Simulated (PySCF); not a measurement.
# SeF₆: NMR shieldings, spin-spin couplings, relativistic core levels

Aim: compute the NMR shieldings, spin-spin couplings, relativistic core levels of SeF₆ (`F[Se@OH5](F)(F)(F)(F)F`).

Computed with PySCF 2.14.0 and routines of our own; the level stands in each step. Atoms count from 0.

### 1 The starting structure

7 atoms, charge 0, multiplicity 1; geometry from: GFN2-xTB.

### 2 Optimising the geometry at PBE0-D3(BJ)/def2-SVP

Job settings and geometry (Å):

```
{"job": {"xc": "PBE0", "basis": "def2-SVP", "d3": "d3bj", "grid": 1, "maxiter": 30, "shake": 0.01, "kind": "geom"}, "charge": 0, "multiplicity": 1}
F     -0.303490    -1.566600     0.673140
Se    -0.005190    -0.003840    -0.005760
F      0.929500    -0.735760    -1.235210
F      1.422080     0.144310     0.986210
F     -1.390640    -0.147180    -1.008100
F      0.321500     1.547110    -0.678910
F     -0.939810     0.732860     1.218700
```

Command:

```sh
$ OMP_NUM_THREADS=1 python heavy_run.py task.json out
```

One launch serves the whole session: the jobs run in the order shown.

The log of the run:

```text
step   0  E = -2998.89857613  max force = 0.019906
step   1  E = -2998.88927954  max force = 0.033378
step   2  E = -2998.89468544  max force = 0.021145
step   3  E = -2998.89868804  max force = 0.009920
step   4  E = -2998.90008937  max force = 0.002941
step   5  E = -2998.89791556  max force = 0.014277
step   6  E = -2998.89969725  max force = 0.006278
step   7  E = -2998.90014160  max force = 0.002546
step   8  E = -2998.90021734  max force = 0.000732
step   9  E = -2998.90004526  max force = 0.003380
step  10  E = -2998.90019655  max force = 0.001363
step  11  E = -2998.90022572  max force = 0.000378
optimisation converged
```

It took 82 s on 1 thread of Intel Xeon Platinum 8259CL at 2.50GHz, shared host; peak memory 0.51 GiB.

Step by step: (the energy doesn't fall at every step)

```tsv
step	energy from step 0 (eV)	largest force component (eV/Å)
0	0.0000	1.0236
1	0.2530	1.7164
2	0.1059	1.0873
3	-0.0030	0.5101
4	-0.0412	0.1512
5	0.0180	0.7342
6	-0.0305	0.3228
7	-0.0426	0.1309
8	-0.0447	0.0376
9	-0.0400	0.1738
10	-0.0441	0.0701
11	-0.0449	0.0194
```

Distances of close pairs at the start and the end, largest changes first:

```tsv
bond	before (Å)	after (Å)	change (Å)
Se1–F3	1.744	1.704	-0.041
F0–Se1	1.730	1.704	-0.026
Se1–F5	1.722	1.704	-0.018
Se1–F4	1.716	1.704	-0.012
Se1–F2	1.709	1.704	-0.006
Se1–F6	1.707	1.704	-0.004
```

The end geometry stands in the next job.

```tsv
at the end point	value
point group (found at 0.08 Å tolerance)	Oh
rotational constants (GHz, main isotopes)	2.293, 2.291, 2.289
dipole moment (D)	0.01
```

### 3 NMR shieldings: PBE0/pcJ-1 Se:dyall-v2z, spin–orbit

Job settings and geometry (Å):

```
{"job": {"kind": "hnmr", "xc": "PBE0", "basis": {"default": "pcJ-1", "Se": "dyall-v2z"}, "rel": "so"}, "charge": 0, "multiplicity": 1}
F     -1.403284    -0.371361    -0.892381
Se     0.005309    -0.003676    -0.006978
F      0.961964    -0.517409    -1.319534
F      0.018875    -1.587260     0.621728
F     -0.009861     1.579319    -0.636884
F      1.414537     0.363265     0.877828
F     -0.950998     0.508773     1.306369
```

With the program's defaults for keys left out, this is: PBE0/pcJ-1 Se:dyall-v2z GIAO NMR shielding, X2C with spin-orbit coupling, screened-nuclear two-electron part, Gaussian nuclei, gas phase.

The log of the run:

```text
spin-free SCF
coarse grid: 39136 points
cycle   1  E = -3028.2409879191  dE =  1.415e+00  |g| = 1.354e+00  |ddm| = 2.832e+00
cycle   2  E = -3027.8704009265  dE =  3.706e-01  |g| = 2.271e+00  |ddm| = 2.325e+00
cycle   3  E = -3028.5329811078  dE = -6.626e-01  |g| = 1.249e-01  |ddm| = 1.286e+00
cycle   4  E = -3028.5345781633  dE = -1.597e-03  |g| = 3.951e-02  |ddm| = 8.253e-02
cycle   5  E = -3028.5346607331  dE = -8.257e-05  |g| = 5.714e-03  |ddm| = 1.142e-02
cycle   6  E = -3028.5346640379  dE = -3.305e-06  |g| = 7.503e-04  |ddm| = 3.326e-03
final grid: 82704 points
cycle   7  E = -3028.5348665180  dE = -1.673e-07  |g| = 1.097e-03  |ddm| = 1.264e-03
cycle   8  E = -3028.5348663062  dE =  2.118e-07  |g| = 1.544e-03  |ddm| = 1.159e-03
cycle   9  E = -3028.5348666264  dE = -3.202e-07  |g| = 2.339e-04  |ddm| = 8.482e-04
cycle  10  E = -3028.5348666332  dE = -6.788e-09  |g| = 9.558e-05  |ddm| = 1.470e-04
converged SCF energy = -3028.5348666332
two-component SCF
cycle   1  E = -3028.4795966311  dE = -3.028e+03  |FDS-SDF| = 1.943e+01
cycle   2  E = -3028.5989319993  dE = -1.193e-01  |FDS-SDF| = 8.777e-02
cycle   3  E = -3028.5990179012  dE = -8.590e-05  |FDS-SDF| = 3.287e-03
cycle   4  E = -3028.5990206595  dE = -2.758e-06  |FDS-SDF| = 1.587e-03
cycle   5  E = -3028.5990210373  dE = -3.778e-07  |FDS-SDF| = 7.333e-04
cycle   6  E = -3028.5990212402  dE = -2.029e-07  |FDS-SDF| = 2.278e-04
cycle   7  E = -3028.5990212753  dE = -3.515e-08  |FDS-SDF| = 1.382e-04
cycle   8  E = -3028.5990212864  dE = -1.110e-08  |FDS-SDF| = 3.516e-05
converged, E = -3028.5990212864

Field gradients (au) and densities at the nuclei (bohr^-3)
atom        Vxx        Vyy        Vzz        centre      nuclear mean
  0 F     -1.4762    -1.4774     2.9537        449.870        449.850
  1 Se    -0.0004    -0.0017     0.0021      36597.363      36549.123
  2 F     -1.4758    -1.4772     2.9530        449.870        449.850
  3 F     -1.4762    -1.4774     2.9536        449.870        449.850
  4 F     -1.4765    -1.4774     2.9539        449.870        449.851
  5 F     -1.4762    -1.4780     2.9542        449.870        449.851
  6 F     -1.4759    -1.4774     2.9533        449.870        449.851
without picture change
  1 Se                           0.0021                     58342.124

Core orbital energies (eV)
atom   shell        mean    spread
  1 Se 1s       -12560.211   0.000
  1 Se 2s        -1635.991   0.000
  1 Se 3s         -230.702   0.000
  1 Se 4s          -34.295   0.000
  1 Se 2p1/2     -1466.792   0.000
  1 Se 2p3/2     -1425.164   0.000
  1 Se 3p1/2      -172.434   0.000
  1 Se 3p3/2      -166.478   0.000
  1 Se 3d3/2       -66.053   0.000
  1 Se 3d5/2       -65.160   0.064

Shielding tensors (ppm)
atom      isotropic    diamagn.    paramagn.     s11        s22        s33       span
  0 F        53.18      468.22     -415.03    -113.12    -112.65     385.32     498.44
  1 Se     1331.89     2857.09    -1525.21    1331.68    1331.83    1332.15       0.47
  2 F        53.38      468.19     -414.81    -112.88    -112.17     385.20     498.08
  3 F        53.15      468.21     -415.06    -113.19    -112.66     385.30     498.49
  4 F        53.30      468.21     -414.91    -112.95    -112.44     385.30     498.25
  5 F        53.18      468.21     -415.03    -113.17    -112.62     385.34     498.51
  6 F        53.39      468.23     -414.84    -112.88    -112.16     385.21     498.09
```

Wall time 2.3 min (1 thread of Intel Xeon Platinum 8259CL at 2.50GHz, shared host); peak memory 1.5 GiB.

Key values:

```tsv
quantity	value
energy from spin-orbit coupling	-0.0642 Eh
```

Orbitals, density, ELF and potential are computed afterwards from the orbital file.

Frontier orbitals at PBE0/dyall-v2z+pcJ-1, with the share of their density that lies nearest to each atom:

```tsv
orbital	energy (eV)	lies on
HOMO	-12.81	4 F atoms about 25 % each
LUMO	-4.51	Se1 29 %; 6 F atoms about 12 % each
```

ELF in a plane through or near 3 of the atoms.

Values, 10 rows by 14 columns:
```
0.00 0.00 0.00 0.00 0.00 0.00 0.00 0.00 0.00 0.00 0.00 0.00 0.00 0.00
0.00 0.00 0.00 0.00 0.00 0.01 0.02 0.00 0.00 0.00 0.00 0.00 0.00 0.00
0.00 0.00 0.00 0.01 0.10 0.34 0.51 0.35 0.06 0.00 0.00 0.00 0.00 0.00
0.00 0.00 0.00 0.13 0.52 0.85 0.50 0.79 0.09 0.01 0.01 0.00 0.00 0.00
0.00 0.00 0.00 0.00 0.08 0.36 0.51 0.24 0.31 0.71 0.57 0.22 0.00 0.00
0.00 0.00 0.01 0.24 0.46 0.48 0.32 0.30 0.75 0.59 0.82 0.41 0.02 0.00
0.00 0.00 0.05 0.51 0.84 0.81 0.79 0.11 0.31 0.70 0.49 0.17 0.00 0.00
0.00 0.00 0.00 0.12 0.36 0.65 0.51 0.04 0.00 0.01 0.00 0.00 0.00 0.00
0.00 0.00 0.00 0.00 0.01 0.04 0.02 0.00 0.00 0.00 0.00 0.00 0.00 0.00
0.00 0.00 0.00 0.00 0.00 0.00 0.00 0.00 0.00 0.00 0.00 0.00 0.00 0.00
```
The map spans 7.7 Å across and 8.0 Å up, centred on the molecule. Atoms in the plane (x, y in Å): F2 (-0.6, 1.4), F3 (-1.0, -1.0), F5 (1.2, -0.2).


### 4 Spin-spin couplings: PBE0/pcJ-1 Se:dyall-v2z, spin–orbit

Settings changed since step 3:

```diff
@@ -1,2 +1,2 @@
-{"job": {"kind": "hnmr", "xc": "PBE0", "basis": {"default": "pcJ-1", "Se": "dyall-v2z"}, "rel": "so"}, "charge": 0, "multiplicity": 1}
+{"job": {"kind": "hj", "xc": "PBE0", "basis": {"default": "pcJ-1", "Se": "dyall-v2z"}, "rel": "so", "atoms": [1]}, "charge": 0, "multiplicity": 1}
 F     -1.403284    -0.371361    -0.892381
```

With the program's defaults for keys left out, this is: PBE0/pcJ-1 Se:dyall-v2z indirect spin-spin coupling, X2C with spin-orbit coupling, screened-nuclear two-electron part, Gaussian nuclei, gas phase.

The log of the run:

```text
spin-free SCF
coarse grid: 39136 points
cycle   1  E = -3028.2409879191  dE =  1.415e+00  |g| = 1.354e+00  |ddm| = 2.832e+00
cycle   2  E = -3027.8704009265  dE =  3.706e-01  |g| = 2.271e+00  |ddm| = 2.325e+00
cycle   3  E = -3028.5329811078  dE = -6.626e-01  |g| = 1.249e-01  |ddm| = 1.286e+00
cycle   4  E = -3028.5345781633  dE = -1.597e-03  |g| = 3.951e-02  |ddm| = 8.253e-02
cycle   5  E = -3028.5346607331  dE = -8.257e-05  |g| = 5.714e-03  |ddm| = 1.142e-02
cycle   6  E = -3028.5346640379  dE = -3.305e-06  |g| = 7.503e-04  |ddm| = 3.326e-03
final grid: 82704 points
cycle   7  E = -3028.5348665180  dE = -1.673e-07  |g| = 1.097e-03  |ddm| = 1.264e-03
cycle   8  E = -3028.5348663062  dE =  2.118e-07  |g| = 1.544e-03  |ddm| = 1.159e-03
cycle   9  E = -3028.5348666264  dE = -3.202e-07  |g| = 2.339e-04  |ddm| = 8.482e-04
cycle  10  E = -3028.5348666332  dE = -6.788e-09  |g| = 9.558e-05  |ddm| = 1.470e-04
converged SCF energy = -3028.5348666332
two-component SCF
cycle   1  E = -3028.4795966311  dE = -3.028e+03  |FDS-SDF| = 1.943e+01
cycle   2  E = -3028.5989319993  dE = -1.193e-01  |FDS-SDF| = 8.777e-02
cycle   3  E = -3028.5990179012  dE = -8.590e-05  |FDS-SDF| = 3.287e-03
cycle   4  E = -3028.5990206595  dE = -2.758e-06  |FDS-SDF| = 1.587e-03
cycle   5  E = -3028.5990210373  dE = -3.778e-07  |FDS-SDF| = 7.333e-04
cycle   6  E = -3028.5990212402  dE = -2.029e-07  |FDS-SDF| = 2.278e-04
cycle   7  E = -3028.5990212753  dE = -3.515e-08  |FDS-SDF| = 1.382e-04
cycle   8  E = -3028.5990212864  dE = -1.110e-08  |FDS-SDF| = 3.516e-05
converged, E = -3028.5990212864

Indirect spin-spin couplings
  i        j     bonds      J/Hz   K/1e19 T2/J   anisotropy/Hz
  1  77Se   0  19F    1    -1574.09     -726.70      1665.8
  1  77Se   2  19F    1    -1576.23     -727.68      1665.2
  1  77Se   3  19F    1    -1574.02     -726.66      1665.8
  1  77Se   4  19F    1    -1575.53     -727.36      1665.4
  1  77Se   5  19F    1    -1574.91     -727.07      1665.7
  1  77Se   6  19F    1    -1576.88     -727.98      1665.1
```

Run time: 1.7 min. Hardware: 1 thread of Intel Xeon Platinum 8259CL at 2.50GHz, shared host; peak memory 1.1 GiB.

From this job:

```tsv
quantity	value
energy from spin-orbit coupling	-0.0642 Eh
```

### 5 Relativistic core levels: PBE0/pcJ-1 Se:dyall-v2z, spin–orbit

Job settings and geometry (Å):

```
{"job": {"kind": "hxps", "xc": "PBE0", "basis": {"default": "pcJ-1", "Se": "dyall-v2z"}, "rel": "so", "holes": [[1, "3d"]]}, "charge": 0, "multiplicity": 1}
F     -1.403284    -0.371361    -0.892381
Se     0.005309    -0.003676    -0.006978
F      0.961964    -0.517409    -1.319534
F      0.018875    -1.587260     0.621728
F     -0.009861     1.579319    -0.636884
F      1.414537     0.363265     0.877828
F     -0.950998     0.508773     1.306369
```

With the program's defaults for keys left out, this is: PBE0/pcJ-1 Se:dyall-v2z core ionisation, delta-SCF with one localised hole, X2C with spin-orbit coupling, screened-nuclear two-electron part, Gaussian nuclei, gas phase.

The log of the run:

```text
spin-free SCF
coarse grid: 39136 points
cycle   1  E = -3028.2409879191  dE =  1.415e+00  |g| = 1.354e+00  |ddm| = 2.832e+00
cycle   2  E = -3027.8704009265  dE =  3.706e-01  |g| = 2.271e+00  |ddm| = 2.325e+00
cycle   3  E = -3028.5329811078  dE = -6.626e-01  |g| = 1.249e-01  |ddm| = 1.286e+00
cycle   4  E = -3028.5345781633  dE = -1.597e-03  |g| = 3.951e-02  |ddm| = 8.253e-02
cycle   5  E = -3028.5346607331  dE = -8.257e-05  |g| = 5.714e-03  |ddm| = 1.142e-02
cycle   6  E = -3028.5346640379  dE = -3.305e-06  |g| = 7.503e-04  |ddm| = 3.326e-03
final grid: 82704 points
cycle   7  E = -3028.5348665180  dE = -1.673e-07  |g| = 1.097e-03  |ddm| = 1.264e-03
cycle   8  E = -3028.5348663062  dE =  2.118e-07  |g| = 1.544e-03  |ddm| = 1.159e-03
cycle   9  E = -3028.5348666264  dE = -3.202e-07  |g| = 2.339e-04  |ddm| = 8.482e-04
cycle  10  E = -3028.5348666332  dE = -6.788e-09  |g| = 9.558e-05  |ddm| = 1.470e-04
converged SCF energy = -3028.5348666332
two-component SCF
cycle   1  E = -3028.4795966311  dE = -3.028e+03  |FDS-SDF| = 1.943e+01
cycle   2  E = -3028.5989319993  dE = -1.193e-01  |FDS-SDF| = 8.777e-02
cycle   3  E = -3028.5990179012  dE = -8.590e-05  |FDS-SDF| = 3.287e-03
cycle   4  E = -3028.5990206595  dE = -2.758e-06  |FDS-SDF| = 1.587e-03
cycle   5  E = -3028.5990210373  dE = -3.778e-07  |FDS-SDF| = 7.333e-04
cycle   6  E = -3028.5990212402  dE = -2.029e-07  |FDS-SDF| = 2.278e-04
cycle   7  E = -3028.5990212753  dE = -3.515e-08  |FDS-SDF| = 1.382e-04
cycle   8  E = -3028.5990212864  dE = -1.110e-08  |FDS-SDF| = 3.516e-05
converged, E = -3028.5990212864

Field gradients (au) and densities at the nuclei (bohr^-3)
atom        Vxx        Vyy        Vzz        centre      nuclear mean
  0 F     -1.4762    -1.4774     2.9537        449.870        449.850
  1 Se    -0.0004    -0.0017     0.0021      36597.363      36549.123
  2 F     -1.4758    -1.4772     2.9530        449.870        449.850
  3 F     -1.4762    -1.4774     2.9536        449.870        449.850
  4 F     -1.4765    -1.4774     2.9539        449.870        449.851
  5 F     -1.4762    -1.4780     2.9542        449.870        449.851
  6 F     -1.4759    -1.4774     2.9533        449.870        449.851
without picture change
  1 Se                           0.0021                     58342.124

Core orbital energies (eV)
atom   shell        mean    spread
  1 Se 1s       -12560.211   0.000
  1 Se 2s        -1635.991   0.000
  1 Se 3s         -230.702   0.000
  1 Se 4s          -34.295   0.000
  1 Se 2p1/2     -1466.792   0.000
  1 Se 2p3/2     -1425.164   0.000
  1 Se 3p1/2      -172.434   0.000
  1 Se 3p3/2      -166.478   0.000
  1 Se 3d3/2       -66.053   0.000
  1 Se 3d5/2       -65.160   0.064

hole in 3d5/2 of atom 1
cycle   1  E = -3025.6671269556  dE = -3.026e+03  |FDS-SDF| = 2.106e+00
cycle   2  E = -3025.5929393152  dE =  7.419e-02  |FDS-SDF| = 2.435e+00
cycle   3  E = -3025.9915018294  dE = -3.986e-01  |FDS-SDF| = 2.551e-01
cycle   4  E = -3025.9967434864  dE = -5.242e-03  |FDS-SDF| = 1.111e-01
cycle   5  E = -3025.9984155443  dE = -1.672e-03  |FDS-SDF| = 4.469e-03
cycle   6  E = -3025.9984222798  dE = -6.735e-06  |FDS-SDF| = 9.555e-04
cycle   7  E = -3025.9984229651  dE = -6.853e-07  |FDS-SDF| = 4.322e-04
cycle   8  E = -3025.9984230281  dE = -6.298e-08  |FDS-SDF| = 3.438e-04
cycle   9  E = -3025.9984230748  dE = -4.677e-08  |FDS-SDF| = 9.944e-05
converged, E = -3025.9984230748

Core binding energies (eV)
atom   line    delta-SCF   -orbital   splitting
  1 Se 3d5/2      70.772      65.16     0.892
```

Run time: 83 s. Hardware: 1 thread of Intel Xeon Platinum 8259CL at 2.50GHz, shared host; peak memory 1.2 GiB.

From this job:

```tsv
quantity	value
energy from spin-orbit coupling	-0.0642 Eh
```

### 6 NMR shieldings: PBE0/pcJ-1 Se:dyall-v2z, non-relativistic

Job settings and geometry (Å):

```
{"job": {"kind": "hnmr", "xc": "PBE0", "basis": {"default": "pcJ-1", "Se": "dyall-v2z"}, "rel": "nr"}, "charge": 0, "multiplicity": 1}
F     -1.403284    -0.371361    -0.892381
Se     0.005309    -0.003676    -0.006978
F      0.961964    -0.517409    -1.319534
F      0.018875    -1.587260     0.621728
F     -0.009861     1.579319    -0.636884
F      1.414537     0.363265     0.877828
F     -0.950998     0.508773     1.306369
```

Level: PBE0/pcJ-1 Se:dyall-v2z GIAO NMR shielding, non-relativistic, Gaussian nuclei, gas phase.

The log of the run:

```text
non-relativistic SCF
coarse grid: 39136 points
cycle   1  E = -2999.3081962768  dE = -1.664e+01  |g| = 2.581e+00  |ddm| = 2.863e+00
cycle   2  E = -2998.8371707657  dE =  4.710e-01  |g| = 2.816e+00  |ddm| = 2.497e+00
cycle   3  E = -2999.6298343263  dE = -7.927e-01  |g| = 5.896e-01  |ddm| = 1.782e+00
cycle   4  E = -2999.6678631224  dE = -3.803e-02  |g| = 5.117e-02  |ddm| = 2.963e-01
cycle   5  E = -2999.6681320435  dE = -2.689e-04  |g| = 1.892e-02  |ddm| = 2.984e-02
cycle   6  E = -2999.6681586526  dE = -2.661e-05  |g| = 4.004e-03  |ddm| = 6.370e-03
cycle   7  E = -2999.6681610996  dE = -2.447e-06  |g| = 4.503e-04  |ddm| = 3.085e-03
final grid: 82704 points
cycle   8  E = -2999.6682300644  dE = -1.158e-07  |g| = 6.246e-04  |ddm| = 1.064e-03
cycle   9  E = -2999.6682299589  dE =  1.054e-07  |g| = 1.069e-03  |ddm| = 8.351e-04
cycle  10  E = -2999.6682301175  dE = -1.586e-07  |g| = 6.456e-05  |ddm| = 5.319e-04
cycle  11  E = -2999.6682301179  dE = -4.202e-10  |g| = 1.797e-05  |ddm| = 3.778e-05
converged SCF energy = -2999.6682301179
check of the scalar solution
cycle   1  E = -2999.6682301179  dE = -3.000e+03  |FDS-SDF| = 1.797e-05
cycle   2  E = -2999.6682301179  dE =  8.640e-12  |FDS-SDF| = 2.096e-05
converged, E = -2999.6682301179

Field gradients (au) and densities at the nuclei (bohr^-3)
atom        Vxx        Vyy        Vzz        centre      nuclear mean
  0 F     -1.4471    -1.4483     2.8953        445.099        445.072
  1 Se    -0.0004    -0.0016     0.0020      26781.910      26761.539
  2 F     -1.4466    -1.4480     2.8946        445.099        445.072
  3 F     -1.4470    -1.4483     2.8953        445.099        445.073
  4 F     -1.4473    -1.4482     2.8955        445.099        445.073
  5 F     -1.4470    -1.4488     2.8958        445.099        445.073
  6 F     -1.4467    -1.4482     2.8949        445.099        445.073

Core orbital energies (eV)
atom   shell        mean    spread
  1 Se 1s       -12368.958   0.000
  1 Se 2s        -1591.864   0.000
  1 Se 3s         -223.444   0.000
  1 Se 4s          -34.391   0.000
  1 Se 2p        -1428.859   0.000
  1 Se 3p         -166.918   0.000
  1 Se 3d          -66.923   0.105

Shielding tensors (ppm)
atom      isotropic    diamagn.    paramagn.     s11        s22        s33       span
  0 F        79.81      471.09     -391.28     -69.64     -69.22     378.30     447.94
  1 Se     1051.87     2982.57    -1930.70    1051.77    1051.87    1051.98       0.21
  2 F        79.99      471.07     -391.07     -69.41     -68.78     378.18     447.59
  3 F        79.79      471.09     -391.31     -69.70     -69.23     378.28     447.98
  4 F        79.91      471.09     -391.18     -69.50     -69.04     378.28     447.78
  5 F        79.80      471.09     -391.29     -69.70     -69.22     378.32     448.02
  6 F        80.00      471.12     -391.12     -69.42     -68.78     378.19     447.61
```

Run time: 42 s. Hardware: 1 thread of Intel Xeon Platinum 8259CL at 2.50GHz, shared host; peak memory 1.3 GiB.

### 7 Spin-spin couplings: PBE0/pcJ-1 Se:dyall-v2z, non-relativistic

Settings changed since step 6:

```diff
@@ -1,2 +1,2 @@
-{"job": {"kind": "hnmr", "xc": "PBE0", "basis": {"default": "pcJ-1", "Se": "dyall-v2z"}, "rel": "nr"}, "charge": 0, "multiplicity": 1}
+{"job": {"kind": "hj", "xc": "PBE0", "basis": {"default": "pcJ-1", "Se": "dyall-v2z"}, "rel": "nr", "atoms": [1]}, "charge": 0, "multiplicity": 1}
 F     -1.403284    -0.371361    -0.892381
```

Level: PBE0/pcJ-1 Se:dyall-v2z indirect spin-spin coupling, non-relativistic, Gaussian nuclei, gas phase.

The log of the run:

```text
non-relativistic SCF
coarse grid: 39136 points
cycle   1  E = -2999.3081962768  dE = -1.664e+01  |g| = 2.581e+00  |ddm| = 2.863e+00
cycle   2  E = -2998.8371707657  dE =  4.710e-01  |g| = 2.816e+00  |ddm| = 2.497e+00
cycle   3  E = -2999.6298343263  dE = -7.927e-01  |g| = 5.896e-01  |ddm| = 1.782e+00
cycle   4  E = -2999.6678631224  dE = -3.803e-02  |g| = 5.117e-02  |ddm| = 2.963e-01
cycle   5  E = -2999.6681320435  dE = -2.689e-04  |g| = 1.892e-02  |ddm| = 2.984e-02
cycle   6  E = -2999.6681586526  dE = -2.661e-05  |g| = 4.004e-03  |ddm| = 6.370e-03
cycle   7  E = -2999.6681610996  dE = -2.447e-06  |g| = 4.503e-04  |ddm| = 3.085e-03
final grid: 82704 points
cycle   8  E = -2999.6682300644  dE = -1.158e-07  |g| = 6.246e-04  |ddm| = 1.064e-03
cycle   9  E = -2999.6682299589  dE =  1.054e-07  |g| = 1.069e-03  |ddm| = 8.351e-04
cycle  10  E = -2999.6682301175  dE = -1.586e-07  |g| = 6.456e-05  |ddm| = 5.319e-04
cycle  11  E = -2999.6682301179  dE = -4.202e-10  |g| = 1.797e-05  |ddm| = 3.778e-05
converged SCF energy = -2999.6682301179
two-component SCF
cycle   1  E = -2999.6682301179  dE = -3.000e+03  |FDS-SDF| = 1.797e-05
cycle   2  E = -2999.6682301179  dE = -5.002e-12  |FDS-SDF| = 2.096e-05
converged, E = -2999.6682301179

Indirect spin-spin couplings
  i        j     bonds      J/Hz   K/1e19 T2/J   anisotropy/Hz
  1  77Se   0  19F    1    -1530.49     -706.57      1675.5
  1  77Se   2  19F    1    -1532.36     -707.43      1675.2
  1  77Se   3  19F    1    -1530.46     -706.55      1675.5
  1  77Se   4  19F    1    -1531.83     -707.19      1675.4
  1  77Se   5  19F    1    -1531.28     -706.93      1675.6
  1  77Se   6  19F    1    -1532.99     -707.72      1675.2
```

Run time: 77 s. Hardware: 1 thread of Intel Xeon Platinum 8259CL at 2.50GHz, shared host; peak memory 1 GiB.

(Continued in part 2 of 2.)
